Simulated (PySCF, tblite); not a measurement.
# CH₄OSn: diradical character, part 3 of 3

tblite 0.8.0 and PySCF 2.14.0. Atoms count from 0.

## (16) Diradical character: wB97X/def2-SVP, geometry of multiplicity 1

The job: settings as JSON, then the geometry in Å.

```
{"job": {"kind": "bs", "xc": "wB97X", "basis": "def2-SVP", "rks": true, "grid": 1}, "charge": 0, "high_spin_multiplicity": 3}
Sn     1.735432    -0.144547    -0.964070
O      0.365424     0.247841     0.444278
C     -0.976319    -0.109302     0.348405
H      3.005598     0.639445     0.012391
H     -1.235657    -0.645220    -0.588769
H     -1.622515     0.786775     0.402352
H     -1.265298    -0.765186     1.190857
```

With the program's defaults for keys left out, this is: wB97X/def2-SVP high-spin, broken-symmetry and restricted single points, gas phase.

Output:

```text
high-spin state, multiplicity 3
final grid: 28280 points
cycle   1  E = -329.8459943327  dE = -2.106e-02  |g| = 5.632e-02  |ddm| = 3.099e-01
cycle   2  E = -329.8478546450  dE = -1.860e-03  |g| = 4.324e-02  |ddm| = 9.198e-02
cycle   3  E = -329.8488523621  dE = -9.977e-04  |g| = 2.075e-02  |ddm| = 4.514e-02
cycle   4  E = -329.8492654964  dE = -4.131e-04  |g| = 7.436e-03  |ddm| = 3.218e-02
cycle   5  E = -329.8494368841  dE = -1.714e-04  |g| = 4.457e-03  |ddm| = 2.745e-02
cycle   6  E = -329.8495037532  dE = -6.687e-05  |g| = 1.650e-03  |ddm| = 2.138e-02
cycle   7  E = -329.8495186122  dE = -1.486e-05  |g| = 9.781e-04  |ddm| = 9.059e-03
cycle   8  E = -329.8495245144  dE = -5.902e-06  |g| = 4.621e-04  |ddm| = 6.498e-03
cycle   9  E = -329.8495258672  dE = -1.353e-06  |g| = 1.698e-04  |ddm| = 3.397e-03
cycle  10  E = -329.8495260364  dE = -1.692e-07  |g| = 6.543e-05  |ddm| = 1.285e-03
cycle  11  E = -329.8495260505  dE = -1.417e-08  |g| = 2.298e-05  |ddm| = 3.586e-04
cycle  12  E = -329.8495260523  dE = -1.789e-09  |g| = 5.958e-06  |ddm| = 1.161e-04
converged SCF energy = -329.8495260523

broken-symmetry state, M_S = 0, start: spins of the second site flipped
final grid: 28280 points
cycle   1  E = -329.8935074051  dE = -5.231e-02  |g| = 7.086e-02  |ddm| = 3.909e-01
cycle   2  E = -329.9148971218  dE = -2.139e-02  |g| = 5.519e-02  |ddm| = 2.425e-01
cycle   3  E = -329.9227989578  dE = -7.902e-03  |g| = 4.332e-02  |ddm| = 1.221e-01
cycle   4  E = -329.9347311108  dE = -1.193e-02  |g| = 1.997e-02  |ddm| = 2.872e-01
cycle   5  E = -329.9368543852  dE = -2.123e-03  |g| = 1.055e-02  |ddm| = 1.047e-01
cycle   6  E = -329.9379723372  dE = -1.118e-03  |g| = 3.588e-03  |ddm| = 1.307e-01
cycle   7  E = -329.9380136248  dE = -4.129e-05  |g| = 1.660e-03  |ddm| = 1.841e-02
cycle   8  E = -329.9380221061  dE = -8.481e-06  |g| = 5.193e-04  |ddm| = 8.449e-03
cycle   9  E = -329.9380231287  dE = -1.023e-06  |g| = 1.691e-04  |ddm| = 2.830e-03
cycle  10  E = -329.9380232378  dE = -1.091e-07  |g| = 5.929e-05  |ddm| = 1.133e-03
cycle  11  E = -329.9380232420  dE = -4.201e-09  |g| = 1.500e-05  |ddm| = 1.925e-04
converged SCF energy = -329.9380232420

<S^2> high spin = 2.0123, broken symmetry = 0.0000
E(HS) - E(BS) = 19422.89 cm-1
J_noodleman = -19422.89 cm-1
J_unprojected = -9711.44 cm-1
J_yamaguchi = -9651.88 cm-1

restricted closed-shell singlet
final grid: 28280 points
cycle   1  E = -329.9346445734  dE = -3.082e-03  |g| = 1.317e-01  |ddm| = 2.782e-01
cycle   2  E = -329.9323433779  dE =  2.301e-03  |g| = 1.738e-01  |ddm| = 2.044e-01
cycle   3  E = -329.9380020262  dE = -5.659e-03  |g| = 5.224e-03  |ddm| = 1.154e-01
cycle   4  E = -329.9380181913  dE = -1.617e-05  |g| = 2.432e-03  |ddm| = 1.254e-02
cycle   5  E = -329.9380226843  dE = -4.493e-06  |g| = 7.405e-04  |ddm| = 7.268e-03
cycle   6  E = -329.9380231461  dE = -4.618e-07  |g| = 2.801e-04  |ddm| = 1.926e-03
cycle   7  E = -329.9380232332  dE = -8.708e-08  |g| = 7.266e-05  |ddm| = 9.132e-04
cycle   8  E = -329.9380232420  dE = -8.828e-09  |g| = 1.803e-05  |ddm| = 3.511e-04
converged SCF energy = -329.9380232420
```

It took 7.7 s on 1 thread of Arm Neoverse N1, shared host; peak memory 0.33 GiB.

The broken-symmetry state collapsed to a closed shell, so its J has no meaning.

In short:

```tsv
quantity	value
closed shell less high spin	-55.5 kcal/mol
```

## (17) Diradical character: CASSCF and SC-NEVPT2/def2-SVP (2,2), geometry of multiplicity 1

The job, as its differences from that of step 16:

```diff
@@ -1,2 +1,2 @@
-{"job": {"kind": "bs", "xc": "wB97X", "basis": "def2-SVP", "rks": true, "grid": 1}, "charge": 0, "high_spin_multiplicity": 3}
+{"job": {"kind": "cas", "basis": "def2-SVP", "active": "natural", "max": 8, "fc": false}, "charge": 0, "high_spin_multiplicity": 3}
 Sn     1.735432    -0.144547    -0.964070
```

Method: CASSCF and SC-NEVPT2/def2-SVP spin states, gas phase.

Output:

```text
start orbitals: natural orbitals of the high-spin HF determinant (converged)
active space: 2 electrons in 2 orbitals, 19 closed; orbitals optimised for multiplicities 3 1
macro   0  E = -328.2645620447  dE =  0.000e+00  |g| = 1.010e-01
macro   1  E = -328.2664983345  dE = -1.936e-03  |g| = 2.939e-02
macro   2  E = -328.2668960900  dE = -3.978e-04  |g| = 1.591e-02
macro   3  E = -328.2669666285  dE = -7.054e-05  |g| = 1.130e-02
macro   4  E = -328.2669885498  dE = -2.192e-05  |g| = 3.986e-03
macro   5  E = -328.2669907605  dE = -2.211e-06  |g| = 1.064e-03
macro   6  E = -328.2669910330  dE = -2.725e-07  |g| = 3.726e-04
macro   7  E = -328.2669910794  dE = -4.640e-08  |g| = 1.274e-04
CASSCF converged, mean energy = -328.2669910794
2S+1 = 3  root 0  E(CAS) = -328.23128882  E(NEVPT2) = -328.67012716  occupations 1.000 1.000
2S+1 = 1  root 0  E(CAS) = -328.30269334  E(NEVPT2) = -328.74640736  occupations 1.950 0.050
2S+1 = 1  root 1  E(CAS) = -328.13706622  E(NEVPT2) = -328.62094871  occupations 1.000 1.000
2S+1 = 1  root 2  E(CAS) = -328.00189720  E(NEVPT2) = -328.47822890  occupations 1.950 0.050
D(spin-spin) = -0.1313 cm-1, E/D = 0.175
```

Run time: 2.5 s. Hardware: 1 thread of Arm Neoverse N1, shared host; peak memory 0.33 GiB.

From this job:

```tsv
quantity	value
low less high spin (NEVPT2)	-47.9 kcal/mol
diradical index y0	0.05
```

## (18) Diradical character (CH₄OSn (quartet)): BP86/def2-SVP, geometry of multiplicity 1

The job, as its differences from that of step 17:

```diff
@@ -1,2 +1,2 @@
-{"job": {"kind": "cas", "basis": "def2-SVP", "active": "natural", "max": 8, "fc": false}, "charge": 0, "high_spin_multiplicity": 3}
+{"job": {"kind": "bs", "xc": "BP86", "basis": "def2-SVP", "rks": true, "grid": 1}, "charge": 0, "high_spin_multiplicity": 4}
 Sn     1.735432    -0.144547    -0.964070
```

Method: BP86/def2-SVP high-spin, broken-symmetry and restricted single points, gas phase.

Output:

```text
RuntimeError: Electron number 40 and spin 3 are not consistent
Note mol.spin = 2S = Nalpha - Nbeta, not 2S+1
```

Hardware: 1 thread of Arm Neoverse N1, shared host.

Diagnosis: Charge and multiplicity don't fit the number of electrons: an even count needs an odd multiplicity, and the reverse. The remedy is to mend the charge or the multiplicity.

## (19) Spin gaps side by side

J for H = −2J S1·S2; the gap is low spin less high spin (projected; unprojected where the broken-symmetry state collapsed; or NEVPT2):

```tsv
step	level	geometry	J (cm⁻¹)	gap (kcal/mol)	time
5	CASSCF and SC-NEVPT2/def2-SVP (2,2)	geometry of multiplicity 3	–	-31.5	2.4 s
8	BP86/def2-SVP	geometry of multiplicity 3	–	-29.8	11 s
9	wB97X/def2-SVP	geometry of multiplicity 3	–	-38.1	7.9 s
10	CASSCF and SC-NEVPT2/def2-SVP (2,2)	geometry of multiplicity 3	–	-31.5	2.5 s
12	CASSCF and SC-NEVPT2/def2-SVP (2,2)	geometry of multiplicity 1	–	-47.8	2.4 s
14	HF/def2-SVP	geometry of multiplicity 1	–	-37.1	1.5 s
15	BP86/def2-SVP	geometry of multiplicity 1	–	-48.6	10 s
16	wB97X/def2-SVP	geometry of multiplicity 1	–	-55.5	7.7 s
17	CASSCF and SC-NEVPT2/def2-SVP (2,2)	geometry of multiplicity 1	–	-47.9	2.5 s
```

CASSCF times leave out a start SCF that an earlier step had already made.

## (20) What came out

This closing draws on all 3 parts.

```
                                                                                             quantity                               value
low less high spin (NEVPT2) (step 5, CASSCF and SC-NEVPT2/def2-SVP (2,2), geometry of multiplicity 3)                      -31.5 kcal/mol
         diradical index y0 (step 5, CASSCF and SC-NEVPT2/def2-SVP (2,2), geometry of multiplicity 3)                                0.07
                relaxed multiplicity 1 less 3 (PBE0-D3(BJ)/def2-SVP, unprojected, ⟨S²⟩ 0.00 and 2.01)                      -41.6 kcal/mol
                                                                                                 runs  2 failed, 0 ended on unsound input
```

What this shows: Step 6 is set aside for J and the spin gap: the orbitals were optimised for multiplicity 3 alone, so the other state lies too high. Step 7 is set aside for J and the spin gap: the broken-symmetry state has ⟨S²⟩ 0.18 where antiparallel sites give about 1.0, so the electrons meant to stay apart are largely paired. In steps 5, 10, 12, 17 y0 is under 0.15: in the low-spin state the magnetic electrons pair up in one orbital, so J is a formal number and only the gap is given.
